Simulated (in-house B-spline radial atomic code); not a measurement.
# Hs⁷⁹⁺: starting-point dependence of G0W0 and RPA

G0W0 and RPA are one-shot methods. How much does the choice of start matter for Hs⁷⁹⁺?

Program: an in-house B-spline radial atomic code, version 1. Level of theory: RPA, second order, AC-SOSEX and G0W0 (contour deformation) on a scalar-relativistic mean field, all electrons; no spin-orbit coupling, Breit or QED terms, no two-electron picture change. These are calculated values, not measurements, unless marked.

### 1 The atom as given

```
element               : hassium (Z = 108)
charge                : +79
electrons             : 29
configuration         : [Ar] 3d10 4s1
next ion, run as well : [Ar] 3d10
Hamiltonian           : scalar-relativistic (spin-free one-electron X2C), finite nucleus
starts                : Hartree-Fock, PBE, CAM-B3LYP, LDA (VWN5)
```

Outer shells as boxes (Hund's rule):

Hs79+
```
[Ar] core
3d [↑↓][↑↓][↑↓][↑↓][↑↓]
4s [↑ ]
```

### 2 The run with the Hartree-Fock start

Settings, as recorded:

```ini
Z = 108
electrons = 29.0
configuration = [Ar] 3d10 4s1
hamiltonian = x2c
method = hf
lmax = 9
rms_radius = 5.966643181944908
spin_polarised = True
box_radius = 1.5
intervals = 58
```

Run with:

```console
python run_gw.py task.json out
```

task.json lists these runs, among others, and the program works through them in turn.

Results of the run (chosen fields of its result record, rounded):

```text
status: converged
energies [hartree]:
  mean_field: -36205.63575
  exx_total: -36205.63575
  exchange: -424.8965433
  rpa: -2.7997013
  rpa_summed: -2.7625744
  direct_second_order: -2.8650222
  second_order_exchange: 0.87447904
  sosex: 0.86367204
rpa_by_multipole [hartree]: [-0.764045, -1.00987, -0.418814, -0.269176, -0.138463, -0.0820317, -0.0413238, -0.0233514, -0.0105331, -0.00394805, -0.000886164, -0.000133962]
polarisability [bohr^3: independent particles, RPA]: [0.00139298, 0.00128201]
gap [hartree]: 31.69859
levels [hartree]:
  - {"name": "4s up", "occ": 1, "e": -270.3945, "sx": -6.74047, "vxc": -6.74047, "sc": -0.1136241, "z": 0.9990809, "qp": -270.509, "tail": -0.0009214602}
  - {"name": "3d down", "occ": 1, "e": -412.9725, "sx": -15.24163, "vxc": -15.24163, "sc": 0.09355041, "z": 0.9986679, "qp": -412.8823, "tail": -0.003417665}
  - {"name": "3d up", "occ": 1, "e": -413.077, "sx": -15.34433, "vxc": -15.34433, "sc": 0.09857643, "z": 0.998037, "qp": -412.9819, "tail": -0.003415015}
  - {"name": "3p down", "occ": 1, "e": -467.6368, "sx": -17.08605, "vxc": -17.08605, "sc": 0.1937498, "z": 0.9964608, "qp": -467.4459, "tail": -0.0028545}
  - {"name": "4s down", "occ": 0, "e": -266.3501, "sx": -2.676506, "vxc": -2.676506, "sc": -0.1438796, "z": 0.999024, "qp": -266.4949, "tail": -0.0009166645}
ion_energies [hartree]:
  mean_field: -35935.25484
  exx_total: -35935.25484
  exchange: -420.4339075
  rpa: -2.6927209
  rpa_summed: -2.6564228
  direct_second_order: -2.7519777
  second_order_exchange: 0.84054573
  sosex: 0.83090163
```

It took 5 s on 1 thread, shared host.

In the record, exx_total is the Hartree-Fock functional on the start's orbitals, rpa_summed the RPA energy up to lmax and rpa the same with the tail beyond it, gap the smallest same-spin excitation energy of the start. For a level, e is the start's value, sx and sc the exchange and correlation self-energies, vxc the start's own term, z the quasi-particle weight, and qp = e + sx − vxc + sc + tail. Deeper levels of weight under 0.85 meet poles of the self-energy and are not shown.

Highest level 4s↑: -7357.81 eV in the start, -7360.92 eV after G0W0, weight 1.00.

The largest part of the RPA energy comes from multipole 1 (37 % of the sum).

### 3 The run with the PBE start

Changes to the settings of step 2:

```diff
@@ -4,3 +4,3 @@
 hamiltonian = x2c
-method = hf
+method = pbe,pbe
 lmax = 9
```

From the record:

```text
status: converged
energies [hartree]:
  mean_field: -36214.565
  exx_total: -36205.58259
  exchange: -424.8920842
  rpa: -2.8487485
  rpa_summed: -2.8114913
  direct_second_order: -2.9176521
  second_order_exchange: 0.88944123
  sosex: 0.87799231
rpa_by_multipole [hartree]: [-0.781017, -1.02901, -0.425186, -0.272844, -0.140004, -0.0828169, -0.0415939, -0.0234636, -0.0105738, -0.00396198, -0.000888744, -0.00013433]
polarisability [bohr^3: independent particles, RPA]: [0.00151286, 0.00138373]
gap [hartree]: 28.6231
levels [hartree]:
  - {"name": "4s up", "occ": 1, "e": -269.1446, "sx": -6.790269, "vxc": -5.534797, "sc": -0.1182824, "z": 0.998965, "qp": -270.5193, "tail": -0.0009310086}
  - {"name": "3d down", "occ": 1, "e": -408.7135, "sx": -15.24238, "vxc": -10.97264, "sc": 0.1044216, "z": 0.9985199, "qp": -412.8822, "tail": -0.003428689}
  - {"name": "3d up", "occ": 1, "e": -408.8127, "sx": -15.34415, "vxc": -11.06918, "sc": 0.1042017, "z": 0.9977361, "qp": -412.9869, "tail": -0.00342691}
  - {"name": "3p down", "occ": 1, "e": -461.9503, "sx": -17.06939, "vxc": -11.37985, "sc": 0.222921, "z": 0.996605, "qp": -467.4197, "tail": -0.002862663}
  - {"name": "4s down", "occ": 0, "e": -268.7389, "sx": -2.737167, "vxc": -5.132497, "sc": -0.1519074, "z": 0.9988786, "qp": -266.4964, "tail": -0.0009327427}
ion_energies [hartree]:
  mean_field: -35943.60288
  exx_total: -35935.2024
  exchange: -420.4200896
  rpa: -2.7371024
  rpa_summed: -2.7006827
  direct_second_order: -2.7993586
  second_order_exchange: 0.85300232
  sosex: 0.84290399
```

Wall time 5 s (1 thread, shared host).

The 4s↑ level moves from -7323.80 to -7361.21 eV (weight 1.00).

### 4 The run with the CAM-B3LYP start

Changes to the settings of step 3:

```diff
@@ -4,3 +4,3 @@
 hamiltonian = x2c
-method = pbe,pbe
+method = camb3lyp
 lmax = 9
```

From the record:

```text
status: converged
energies [hartree]:
  mean_field: -36215.11977
  exx_total: -36205.5992
  exchange: -424.9053986
  rpa: -2.8386028
  rpa_summed: -2.8013735
  direct_second_order: -2.9067384
  second_order_exchange: 0.88626139
  sosex: 0.87495663
rpa_by_multipole [hartree]: [-0.777669, -1.02491, -0.423857, -0.272077, -0.139682, -0.0826504, -0.0415369, -0.0234399, -0.0105652, -0.00395904, -0.000888174, -0.000134245]
polarisability [bohr^3: independent particles, RPA]: [0.00148031, 0.00135609]
gap [hartree]: 29.38857
levels [hartree]:
  - {"name": "4s up", "occ": 1, "e": -269.5139, "sx": -6.782859, "vxc": -5.898409, "sc": -0.1172279, "z": 0.9989935, "qp": -270.5165, "tail": -0.0009294304}
  - {"name": "3d down", "occ": 1, "e": -409.6342, "sx": -15.24285, "vxc": -11.89834, "sc": 0.101979, "z": 0.9985545, "qp": -412.8801, "tail": -0.00342629}
  - {"name": "3d up", "occ": 1, "e": -409.732, "sx": -15.34452, "vxc": -11.99348, "sc": 0.09908867, "z": 0.9957356, "qp": -412.9873, "tail": -0.003415989}
  - {"name": "3p down", "occ": 1, "e": -463.139, "sx": -17.07266, "vxc": -12.57503, "sc": 0.2163921, "z": 0.9967613, "qp": -467.4231, "tail": -0.00286168}
  - {"name": "4s down", "occ": 0, "e": -268.2245, "sx": -2.722731, "vxc": -4.600913, "sc": -0.1499445, "z": 0.9989154, "qp": -266.4972, "tail": -0.0009285362}
ion_energies [hartree]:
  mean_field: -35944.25154
  exx_total: -35935.21903
  exchange: -420.436248
  rpa: -2.7280325
  rpa_summed: -2.6916385
  direct_second_order: -2.7896583
  second_order_exchange: 0.85045757
  sosex: 0.84045454
```

Wall time 5.5 s (1 thread, shared host).

Highest level 4s↑: -7333.85 eV in the start, -7361.13 eV after G0W0, weight 1.00.

### 5 The run with the LDA (VWN5) start

Changes to the settings of step 4:

```diff
@@ -4,3 +4,3 @@
 hamiltonian = x2c
-method = camb3lyp
+method = lda,vwn
 lmax = 9
```

From the record:

```text
status: converged
energies [hartree]:
  mean_field: -36188.82737
  exx_total: -36205.59014
  exchange: -424.6417984
  rpa: -2.8486299
  rpa_summed: -2.8113796
  direct_second_order: -2.9176086
  second_order_exchange: 0.88920152
  sosex: 0.87774141
rpa_by_multipole [hartree]: [-0.780962, -1.029, -0.425197, -0.272831, -0.139991, -0.0827999, -0.041586, -0.0234594, -0.0105722, -0.00396155, -0.000888506, -0.000134282]
polarisability [bohr^3: independent particles, RPA]: [0.00151516, 0.00138562]
gap [hartree]: 28.56114
levels [hartree]:
  - {"name": "4s up", "occ": 1, "e": -269.0983, "sx": -6.793604, "vxc": -5.4836, "sc": -0.1183192, "z": 0.9989627, "qp": -270.5276, "tail": -0.000931653}
  - {"name": "3d down", "occ": 1, "e": -408.66, "sx": -15.24177, "vxc": -10.90069, "sc": 0.1046852, "z": 0.9985171, "qp": -412.8998, "tail": -0.003427856}
  - {"name": "3d up", "occ": 1, "e": -408.7578, "sx": -15.3427, "vxc": -10.99537, "sc": 0.1043639, "z": 0.9976924, "qp": -413.0041, "tail": -0.003426025}
  - {"name": "3p down", "occ": 1, "e": -461.8057, "sx": -17.06328, "vxc": -11.21146, "sc": 0.2232461, "z": 0.9965787, "qp": -467.4371, "tail": -0.002861308}
  - {"name": "4s down", "occ": 0, "e": -268.5287, "sx": -2.743327, "vxc": -4.922042, "sc": -0.1519431, "z": 0.9988805, "qp": -266.5029, "tail": -0.0009342326}
ion_energies [hartree]:
  mean_field: -35917.98246
  exx_total: -35935.21055
  exchange: -420.1740451
  rpa: -2.7368726
  rpa_summed: -2.7004588
  direct_second_order: -2.799187
  second_order_exchange: 0.85268268
  sosex: 0.84257939
```

It took 4.9 s on 1 thread, shared host.

Highest level 4s↑: -7322.54 eV in the start, -7361.43 eV after G0W0, weight 1.00.

### 6 The members side by side

```
       start  level  mean field (eV)  G0W0 (eV)  weight  RPA (hartree)  RPA+SOSEX (hartree)  α, direct RPA (bohr³)   time  miss (eV)
Hartree-Fock    4s↑         -7357.81   -7360.92   0.999       -2.79970             -1.93603               0.001282    5 s      +20.9
         PBE    4s↑         -7323.80   -7361.21   0.999       -2.84875             -1.97076               0.001384    5 s      +21.2
   CAM-B3LYP    4s↑         -7333.85   -7361.13   0.999       -2.83860             -1.96365               0.001356  5.5 s      +21.1
  LDA (VWN5)    4s↑         -7322.54   -7361.43   0.999       -2.84863             -1.97089               0.001386  4.9 s      +21.4
```

The miss is the G0W0 removal energy (the level with its sign changed) less the tabulated theoretical ionisation energy, 7340.0 ± 140 eV. Times are single runs on a shared host.

Removal energy from total energies of the two species (eV):

```
       start  mean field  HF functional      RPA  RPA+SOSEX  second order
Hartree-Fock     7357.44        7357.44  7360.35    7359.46       7359.59
         PBE     7373.26        7357.42  7360.46    7359.50       7359.65
   CAM-B3LYP     7370.70        7357.42  7360.43    7359.49       7359.63
  LDA (VWN5)     7370.07        7357.40  7360.44    7359.49       7359.63
```

### 7 Results

| quantity | value |
| --- | --- |
| highest level, mean field (range over the runs) | -7357.81 to -7322.54 eV |
| highest level, G0W0 (range over the runs) | -7361.43 to -7360.92 eV |
| RPA correlation energy | -2.849 to -2.800 hartree |
| RPA+SOSEX | -1.9709 to -1.9360 hartree |
| tabulated theoretical ionisation energy (4s shell) | 7340.0 ± 140 eV (NIST Atomic Spectra Database, ionization energies) |
| G0W0 removal energy less that value | +20.9 to +21.4 eV |

The starts spread the highest level over 35.3 eV; after G0W0 0.51 eV remain, 1.4 % of that. Semilocal starts leave the level too high; G0W0 lowers it by 37 to 39 eV. RPA gives the most correlation on PBE and the least on Hartree-Fock (1.7 % apart). All G0W0 removal energies agree with the tabulated theoretical ionisation energy, 7340.0 ± 140 eV, within its uncertainty. Read as a removal energy, the bare PBE level is off by -16.2 eV (-0.22 %) and the nearest bare level, CAM-B3LYP's, by -6.15 eV. As differences of total energies the mean miss over the starts is 28 eV for mean field, 20 eV for RPA, 19 eV for RPA+SOSEX. The reference's uncertainty exceeds the spread between them.
